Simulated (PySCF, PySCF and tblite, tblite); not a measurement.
# C6H9BO: a scan of ring puckering, part 2 of 4

PySCF and tblite. Atoms count from 0.

### 8 Shieldings, coordinate held at -22: CAM-B3LYP/pcSseg-1 in dimethylsulfoxide

Job settings and geometry (Å):

```
{"job": {"kind": "nmr", "xc": "CAM-B3LYP", "basis": "pcSseg-1", "solvent": "dimethylsulfoxide", "every": 1, "pop": false}, "charge": 0, "multiplicity": 1}
B      1.766932     1.086434     0.609339
C      0.872736     0.228212    -0.356200
C      1.872231    -0.828537    -0.260735
C      2.697600    -1.691423    -0.130406
C     -0.489426    -0.233439     0.127583
C     -1.597299     0.820338     0.253766
C     -2.457321    -0.293199    -0.342769
O     -1.287452    -0.910180    -0.877944
H      2.622009     1.746812     0.165641
H      1.603559     1.011039     1.764209
H      0.790963     0.551849    -1.395017
H      3.401995    -2.466591    -0.061308
H     -0.403124    -0.861455     1.022492
H     -1.843974     1.189385     1.246304
H     -1.450233     1.645900    -0.436657
H     -2.928663    -0.927305     0.416191
H     -3.180969    -0.032441    -1.117252
```

The log of the run:

```text
coarse grid: 14272 points
cycle   1  E = -333.6175410803  dE =  1.379e+00  |g| = 6.572e-01  |ddm| = 3.786e+00
cycle   2  E = -333.5910964285  dE =  2.644e-02  |g| = 8.085e-01  |ddm| = 1.008e+00
cycle   3  E = -333.7019323960  dE = -1.108e-01  |g| = 6.770e-02  |ddm| = 5.379e-01
cycle   4  E = -333.7027724920  dE = -8.401e-04  |g| = 2.720e-02  |ddm| = 7.442e-02
cycle   5  E = -333.7029302594  dE = -1.578e-04  |g| = 1.112e-02  |ddm| = 3.011e-02
cycle   6  E = -333.7029564120  dE = -2.615e-05  |g| = 3.657e-03  |ddm| = 9.741e-03
cycle   7  E = -333.7029596484  dE = -3.236e-06  |g| = 5.006e-04  |ddm| = 2.743e-03
final grid: 138016 points
cycle   8  E = -333.7806397958  dE = -3.709e-05  |g| = 4.541e-03  |ddm| = 2.803e-02
cycle   9  E = -333.7806396506  dE =  1.452e-07  |g| = 4.965e-03  |ddm| = 6.953e-03
cycle  10  E = -333.7806442163  dE = -4.566e-06  |g| = 6.784e-04  |ddm| = 3.021e-03
cycle  11  E = -333.7806442967  dE = -8.041e-08  |g| = 1.547e-04  |ddm| = 5.561e-04
cycle  12  E = -333.7806443018  dE = -5.017e-09  |g| = 5.063e-05  |ddm| = 2.176e-04
cycle  13  E = -333.7806443024  dE = -5.950e-10  |g| = 1.788e-05  |ddm| = 5.239e-05
converged SCF energy = -333.7806443024

GIAO shielding tensors (ppm)
atom      isotropic    diamagn.    paramagn.     s11        s22        s33       span
  0 B       44.825     191.788    -146.963     -6.748      8.446    132.776    139.524
  1 C      142.252     246.284    -104.032    118.003    139.073    169.681     51.678
  2 C      108.587     264.067    -155.480     -8.454     37.465    296.749    305.203
  3 C       87.869     256.846    -168.977     -5.744     29.429    239.923    245.667
  4 C       92.663     244.775    -152.112     56.603     89.973    131.414     74.811
  5 C      148.277     248.591    -100.314    123.501    148.319    173.010     49.509
  6 C      114.145     248.640    -134.496     83.910     95.570    162.954     79.044
  7 O      267.876     401.744    -133.868    207.281    258.452    337.894    130.613
  8 H       26.081      28.947      -2.866     22.631     26.676     28.935      6.304
  9 H       26.272      30.016      -3.744     21.684     28.226     28.906      7.222
 10 H       28.218      28.572      -0.354     23.660     28.815     32.178      8.519
 11 H       29.203      33.365      -4.162     23.923     24.274     39.413     15.490
 12 H       26.621      31.754      -5.133     24.284     27.211     28.367      4.083
 13 H       29.408      29.596      -0.188     26.122     26.689     35.412      9.290
 14 H       29.087      30.475      -1.388     27.014     28.183     32.065      5.050
 15 H       26.927      29.072      -2.145     23.939     25.236     31.606      7.667
 16 H       27.404      28.279      -0.875     24.344     24.704     33.164      8.820
```

It took 30 s on 1 thread of Intel Xeon Platinum 8488C, shared host; peak memory 0.94 GiB.

Key values: HOMO -8.74 eV, LUMO -0.26 eV; dipole 1.90 D.

### 9 Shieldings, coordinate held at 7.6: CAM-B3LYP/pcSseg-1 in dimethylsulfoxide

Job settings and geometry (Å):

```
{"job": {"kind": "nmr", "xc": "CAM-B3LYP", "basis": "pcSseg-1", "solvent": "dimethylsulfoxide", "every": 1, "pop": false}, "charge": 0, "multiplicity": 1}
B      1.768107     1.115426     0.427252
C      0.751141     0.169933    -0.304726
C      1.805117    -0.836699    -0.273788
C      2.682864    -1.654324    -0.202330
C     -0.501279    -0.293542     0.428639
C     -1.641326     0.735608     0.448730
C     -2.333116    -0.224788    -0.520551
O     -1.313484    -1.205798    -0.332723
H      2.513583     1.755142    -0.205273
H      1.802848     1.134728     1.595627
H      0.501114     0.394829    -1.342934
H      3.426156    -2.395284    -0.175887
H     -0.236312    -0.727492     1.398675
H     -2.135878     0.834629     1.410593
H     -1.390557     1.718271     0.057421
H     -3.314803    -0.599771    -0.220440
H     -2.377356     0.119321    -1.559145
```

The log of the run:

```text
coarse grid: 14272 points
cycle   1  E = -333.6213941196  dE =  1.372e+00  |g| = 6.546e-01  |ddm| = 3.792e+00
cycle   2  E = -333.5977108553  dE =  2.368e-02  |g| = 7.968e-01  |ddm| = 1.042e+00
cycle   3  E = -333.7045287869  dE = -1.068e-01  |g| = 6.793e-02  |ddm| = 5.653e-01
cycle   4  E = -333.7053677860  dE = -8.390e-04  |g| = 2.778e-02  |ddm| = 7.659e-02
cycle   5  E = -333.7055300868  dE = -1.623e-04  |g| = 1.182e-02  |ddm| = 3.064e-02
cycle   6  E = -333.7055600390  dE = -2.995e-05  |g| = 3.599e-03  |ddm| = 1.033e-02
cycle   7  E = -333.7055631925  dE = -3.154e-06  |g| = 4.737e-04  |ddm| = 2.731e-03
final grid: 138016 points
cycle   8  E = -333.7832260383  dE = -3.636e-05  |g| = 4.652e-03  |ddm| = 2.676e-02
cycle   9  E = -333.7832258646  dE =  1.737e-07  |g| = 5.064e-03  |ddm| = 7.106e-03
cycle  10  E = -333.7832306820  dE = -4.817e-06  |g| = 6.749e-04  |ddm| = 3.265e-03
cycle  11  E = -333.7832307606  dE = -7.864e-08  |g| = 1.596e-04  |ddm| = 5.659e-04
cycle  12  E = -333.7832307657  dE = -5.006e-09  |g| = 5.536e-05  |ddm| = 2.082e-04
cycle  13  E = -333.7832307664  dE = -6.982e-10  |g| = 1.811e-05  |ddm| = 5.260e-05
converged SCF energy = -333.7832307664

GIAO shielding tensors (ppm)
atom      isotropic    diamagn.    paramagn.     s11        s22        s33       span
  0 B       47.848     191.977    -144.129     -1.596     12.735    132.407    134.003
  1 C      140.634     246.711    -106.077    112.506    143.156    166.242     53.736
  2 C      108.823     263.630    -154.807     -8.002     39.119    295.353    303.354
  3 C       86.390     256.903    -170.514    -10.459     28.423    241.205    251.664
  4 C       93.516     243.498    -149.983     65.355     79.254    135.937     70.583
  5 C      153.843     249.670     -95.827    130.020    150.767    180.742     50.722
  6 C      113.219     246.311    -133.093     83.048     87.419    169.189     86.141
  7 O      291.766     401.132    -109.366    228.640    284.576    362.084    133.444
  8 H       26.217      29.045      -2.828     22.906     26.670     29.075      6.169
  9 H       26.437      30.102      -3.664     22.237     28.029     29.046      6.809
 10 H       27.797      28.936      -1.140     23.280     28.368     31.741      8.461
 11 H       29.185      33.379      -4.193     23.822     24.260     39.473     15.651
 12 H       26.793      31.270      -4.476     23.437     27.742     29.201      5.764
 13 H       28.469      29.574      -1.105     25.721     26.709     32.975      7.254
 14 H       29.637      30.203      -0.567     26.446     28.543     33.922      7.476
 15 H       26.931      27.829      -0.898     24.154     24.717     31.922      7.768
 16 H       26.688      29.030      -2.342     24.001     24.469     31.595      7.595
```

It took 29 s on 1 thread of Intel Xeon Platinum 8488C, shared host; peak memory 0.95 GiB.

In short: HOMO -8.65 eV, LUMO -0.23 eV; dipole 1.84 D.

### 10 Shieldings, coordinate held at 33.3: CAM-B3LYP/pcSseg-1 in dimethylsulfoxide

Job settings and geometry (Å):

```
{"job": {"kind": "nmr", "xc": "CAM-B3LYP", "basis": "pcSseg-1", "solvent": "dimethylsulfoxide", "every": 1, "pop": false}, "charge": 0, "multiplicity": 1}
B      1.728925     1.130537     0.258452
C      0.653977     0.138852    -0.317572
C      1.713046    -0.863437    -0.280248
C      2.599968    -1.672549    -0.229517
C     -0.509354    -0.248490     0.571139
C     -1.723620     0.685647     0.617242
C     -2.119698    -0.150979    -0.596318
O     -1.470792    -1.255196     0.031270
H      2.421664     1.710651    -0.481916
H      1.855256     1.241844     1.414702
H      0.353249     0.287063    -1.353252
H      3.349826    -2.406896    -0.209855
H     -0.128982    -0.596720     1.537531
H     -2.356156     0.471053     1.469668
H     -1.560305     1.758483     0.499372
H     -3.182725    -0.348848    -0.766102
H     -1.651858     0.149968    -1.533949
```

The log of the run:

```text
coarse grid: 14272 points
cycle   1  E = -333.5981834799  dE =  1.405e+00  |g| = 6.690e-01  |ddm| = 3.800e+00
cycle   2  E = -333.5581364299  dE =  4.005e-02  |g| = 8.620e-01  |ddm| = 1.100e+00
cycle   3  E = -333.6860732465  dE = -1.279e-01  |g| = 7.000e-02  |ddm| = 6.156e-01
cycle   4  E = -333.6869773041  dE = -9.041e-04  |g| = 3.040e-02  |ddm| = 8.066e-02
cycle   5  E = -333.6871699997  dE = -1.927e-04  |g| = 1.322e-02  |ddm| = 3.213e-02
cycle   6  E = -333.6872080537  dE = -3.805e-05  |g| = 3.566e-03  |ddm| = 1.136e-02
cycle   7  E = -333.6872112035  dE = -3.150e-06  |g| = 5.036e-04  |ddm| = 2.884e-03
final grid: 138016 points
cycle   8  E = -333.7649058976  dE = -3.740e-05  |g| = 4.792e-03  |ddm| = 2.840e-02
cycle   9  E = -333.7649051450  dE =  7.526e-07  |g| = 5.500e-03  |ddm| = 7.271e-03
cycle  10  E = -333.7649108129  dE = -5.668e-06  |g| = 7.420e-04  |ddm| = 3.531e-03
cycle  11  E = -333.7649109098  dE = -9.689e-08  |g| = 1.734e-04  |ddm| = 6.114e-04
cycle  12  E = -333.7649109157  dE = -5.908e-09  |g| = 6.463e-05  |ddm| = 2.162e-04
cycle  13  E = -333.7649109167  dE = -9.506e-10  |g| = 2.113e-05  |ddm| = 6.094e-05
converged SCF energy = -333.7649109167

GIAO shielding tensors (ppm)
atom      isotropic    diamagn.    paramagn.     s11        s22        s33       span
  0 B       48.760     191.914    -143.153     -0.805     15.839    131.247    132.052
  1 C      150.592     245.581     -94.988    121.191    149.738    180.848     59.657
  2 C      109.175     264.161    -154.985     -7.230     40.008    294.748    301.979
  3 C       86.060     256.564    -170.504    -13.053     26.552    244.682    257.735
  4 C       87.573     243.163    -155.590     59.921     70.450    132.348     72.427
  5 C      146.186     250.300    -104.114    118.717    156.110    163.730     45.013
  6 C      111.710     247.793    -136.083     75.644     96.777    162.707     87.063
  7 O      251.553     402.772    -151.219    154.156    285.077    315.426    161.270
  8 H       26.241      28.965      -2.724     23.012     26.583     29.128      6.116
  9 H       26.492      29.907      -3.415     22.409     27.931     29.136      6.727
 10 H       27.238      28.168      -0.930     21.625     28.215     31.875     10.250
 11 H       29.203      33.311      -4.107     23.745     24.168     39.698     15.953
 12 H       27.088      30.902      -3.814     22.942     28.252     30.069      7.127
 13 H       28.352      30.242      -1.890     25.927     26.741     32.387      6.460
 14 H       29.972      29.900       0.072     25.463     28.038     36.416     10.953
 15 H       27.446      28.057      -0.612     24.301     24.742     33.294      8.992
 16 H       26.649      29.964      -3.315     23.353     25.575     31.018      7.665
```

Run time: 29 s. Hardware: 1 thread of Intel Xeon Platinum 8488C, shared host; peak memory 0.95 GiB.

In short: HOMO -8.78 eV, LUMO -0.25 eV; dipole 1.78 D.

### 11 Shieldings, coordinate held at -28.3: CAM-B3LYP/pcSseg-1 in dimethylsulfoxide

Job settings and geometry (Å):

```
{"job": {"kind": "nmr", "xc": "CAM-B3LYP", "basis": "pcSseg-1", "solvent": "dimethylsulfoxide", "every": 1, "pop": false}, "charge": 0, "multiplicity": 1}
B      1.803276     1.046675     0.678404
C      0.882106     0.279754    -0.336447
C      1.854443    -0.805114    -0.274861
C      2.649869    -1.699073    -0.167550
C     -0.493302    -0.174837     0.107647
C     -1.625601     0.856082     0.170849
C     -2.442588    -0.346695    -0.297759
O     -1.271529    -0.861261    -0.927115
H      2.681456     1.701872     0.273360
H      1.637000     0.910552     1.827432
H      0.826685     0.654586    -1.359326
H      3.329759    -2.497454    -0.121017
H     -0.443536    -0.797429     1.007454
H     -1.860597     1.319546     1.127404
H     -1.526267     1.601314    -0.611349
H     -2.772443    -0.990739     0.524359
H     -3.257949    -0.186675    -1.005902
```

The log of the run:

```text
coarse grid: 14272 points
cycle   1  E = -333.6116636562  dE =  1.394e+00  |g| = 6.599e-01  |ddm| = 3.786e+00
cycle   2  E = -333.5816215205  dE =  3.004e-02  |g| = 8.232e-01  |ddm| = 1.038e+00
cycle   3  E = -333.6970555034  dE = -1.154e-01  |g| = 6.728e-02  |ddm| = 5.667e-01
cycle   4  E = -333.6978917776  dE = -8.363e-04  |g| = 2.701e-02  |ddm| = 7.500e-02
cycle   5  E = -333.6980469579  dE = -1.552e-04  |g| = 1.108e-02  |ddm| = 3.013e-02
cycle   6  E = -333.6980729184  dE = -2.596e-05  |g| = 3.663e-03  |ddm| = 9.685e-03
cycle   7  E = -333.6980761660  dE = -3.248e-06  |g| = 5.139e-04  |ddm| = 2.754e-03
final grid: 138016 points
cycle   8  E = -333.7762884861  dE = -3.762e-05  |g| = 4.596e-03  |ddm| = 2.977e-02
cycle   9  E = -333.7762883122  dE =  1.738e-07  |g| = 5.042e-03  |ddm| = 7.055e-03
cycle  10  E = -333.7762930587  dE = -4.746e-06  |g| = 7.035e-04  |ddm| = 3.115e-03
cycle  11  E = -333.7762931447  dE = -8.596e-08  |g| = 1.594e-04  |ddm| = 5.824e-04
cycle  12  E = -333.7762931500  dE = -5.274e-09  |g| = 5.112e-05  |ddm| = 2.123e-04
cycle  13  E = -333.7762931506  dE = -6.075e-10  |g| = 1.834e-05  |ddm| = 5.246e-05
converged SCF energy = -333.7762931506

GIAO shielding tensors (ppm)
atom      isotropic    diamagn.    paramagn.     s11        s22        s33       span
  0 B       47.469     191.622    -144.153     -3.125     13.033    132.499    135.624
  1 C      142.753     245.562    -102.808    118.192    140.083    169.985     51.793
  2 C      109.377     264.653    -155.276     -7.634     39.242    296.523    304.157
  3 C       86.360     256.698    -170.338     -8.972     28.415    239.637    248.609
  4 C       90.506     245.155    -154.650     51.870     92.701    126.947     75.077
  5 C      145.733     248.270    -102.536    119.302    150.508    167.390     48.088
  6 C      113.835     249.403    -135.568     83.614     99.127    158.762     75.148
  7 O      253.840     402.102    -148.262    182.838    257.524    321.158    138.320
  8 H       26.227      28.877      -2.650     22.999     26.658     29.026      6.027
  9 H       26.371      29.955      -3.584     22.023     28.055     29.035      7.012
 10 H       28.248      28.401      -0.153     23.534     28.886     32.325      8.791
 11 H       29.154      33.340      -4.186     23.855     24.233     39.374     15.519
 12 H       26.842      31.997      -5.155     24.407     27.601     28.517      4.110
 13 H       29.560      29.496       0.064     26.077     26.514     36.089     10.012
 14 H       29.097      30.472      -1.375     27.088     28.163     32.041      4.954
 15 H       27.106      29.429      -2.324     24.246     25.274     31.796      7.550
 16 H       27.541      28.408      -0.867     24.240     24.825     33.559      9.320
```

It took 28 s on 1 thread of Intel Xeon Platinum 8488C, shared host; peak memory 0.95 GiB.

In short: HOMO -8.79 eV, LUMO -0.24 eV; dipole 1.82 D.

### 12 Shieldings, coordinate held at -15.1: CAM-B3LYP/pcSseg-1 in dimethylsulfoxide

Job settings and geometry (Å):

```
{"job": {"kind": "nmr", "xc": "CAM-B3LYP", "basis": "pcSseg-1", "solvent": "dimethylsulfoxide", "every": 1, "pop": false}, "charge": 0, "multiplicity": 1}
B      1.769619     1.101552     0.571800
C      0.854742     0.211571    -0.343569
C      1.868793    -0.832579    -0.260870
C      2.708312    -1.684079    -0.147495
C     -0.487497    -0.256340     0.193301
C     -1.601488     0.795265     0.298502
C     -2.450089    -0.274605    -0.389818
O     -1.277803    -0.999286    -0.759097
H      2.598134     1.765769     0.085414
H      1.649186     1.047618     1.733084
H      0.738096     0.509099    -1.387035
H      3.423180    -2.450575    -0.089290
H     -0.358332    -0.836056     1.116234
H     -1.899991     1.108428     1.295362
H     -1.414461     1.663206    -0.328921
H     -3.073408    -0.854525     0.299569
H     -3.040177     0.025729    -1.258032
```

The log of the run:

```text
coarse grid: 14272 points
cycle   1  E = -333.6204900756  dE =  1.368e+00  |g| = 6.562e-01  |ddm| = 3.784e+00
cycle   2  E = -333.5959052064  dE =  2.458e-02  |g| = 8.012e-01  |ddm| = 1.004e+00
cycle   3  E = -333.7043598352  dE = -1.085e-01  |g| = 6.764e-02  |ddm| = 5.314e-01
cycle   4  E = -333.7051958224  dE = -8.360e-04  |g| = 2.723e-02  |ddm| = 7.410e-02
cycle   5  E = -333.7053533380  dE = -1.575e-04  |g| = 1.127e-02  |ddm| = 3.005e-02
cycle   6  E = -333.7053802956  dE = -2.696e-05  |g| = 3.635e-03  |ddm| = 9.845e-03
cycle   7  E = -333.7053834978  dE = -3.202e-06  |g| = 4.879e-04  |ddm| = 2.726e-03
final grid: 138016 points
cycle   8  E = -333.7829283689  dE = -3.686e-05  |g| = 4.566e-03  |ddm| = 2.740e-02
cycle   9  E = -333.7829282313  dE =  1.376e-07  |g| = 4.983e-03  |ddm| = 7.020e-03
cycle  10  E = -333.7829328249  dE = -4.594e-06  |g| = 6.701e-04  |ddm| = 3.026e-03
cycle  11  E = -333.7829329036  dE = -7.866e-08  |g| = 1.544e-04  |ddm| = 5.590e-04
cycle  12  E = -333.7829329085  dE = -4.909e-09  |g| = 5.154e-05  |ddm| = 2.150e-04
cycle  13  E = -333.7829329091  dE = -6.108e-10  |g| = 1.799e-05  |ddm| = 5.293e-05
converged SCF energy = -333.7829329091

GIAO shielding tensors (ppm)
atom      isotropic    diamagn.    paramagn.     s11        s22        s33       span
  0 B       44.391     191.821    -147.430     -7.052      7.411    132.815    139.868
  1 C      140.967     246.391    -105.424    116.269    138.525    168.107     51.838
  2 C      108.540     263.947    -155.407     -8.215     37.269    296.565    304.780
  3 C       88.024     256.877    -168.853     -5.610     29.404    240.278    245.888
  4 C       93.743     244.250    -150.507     60.123     86.753    134.353     74.230
  5 C      150.938     248.846     -97.909    128.056    146.387    178.369     50.313
  6 C      114.342     247.416    -133.074     84.184     92.702    166.138     81.954
  7 O      279.655     401.454    -121.799    223.584    263.201    352.180    128.596
  8 H       26.051      28.966      -2.915     22.551     26.702     28.900      6.349
  9 H       26.260      30.029      -3.769     21.679     28.200     28.900      7.221
 10 H       28.149      28.736      -0.587     23.736     28.636     32.074      8.338
 11 H       29.219      33.393      -4.174     23.932     24.286     39.438     15.506
 12 H       26.502      31.522      -5.021     24.024     27.104     28.377      4.353
 13 H       29.186      29.551      -0.365     25.967     26.883     34.709      8.742
 14 H       29.102      30.416      -1.314     26.948     28.134     32.225      5.277
 15 H       26.808      28.626      -1.817     23.806     25.095     31.523      7.718
 16 H       27.231      28.227      -0.996     24.360     24.605     32.728      8.367
```

It took 28 s on 1 thread of Intel Xeon Platinum 8488C, shared host; peak memory 0.95 GiB.

Key values: HOMO -8.69 eV, LUMO -0.27 eV; dipole 1.93 D.

(Continued in part 3 of 4.)
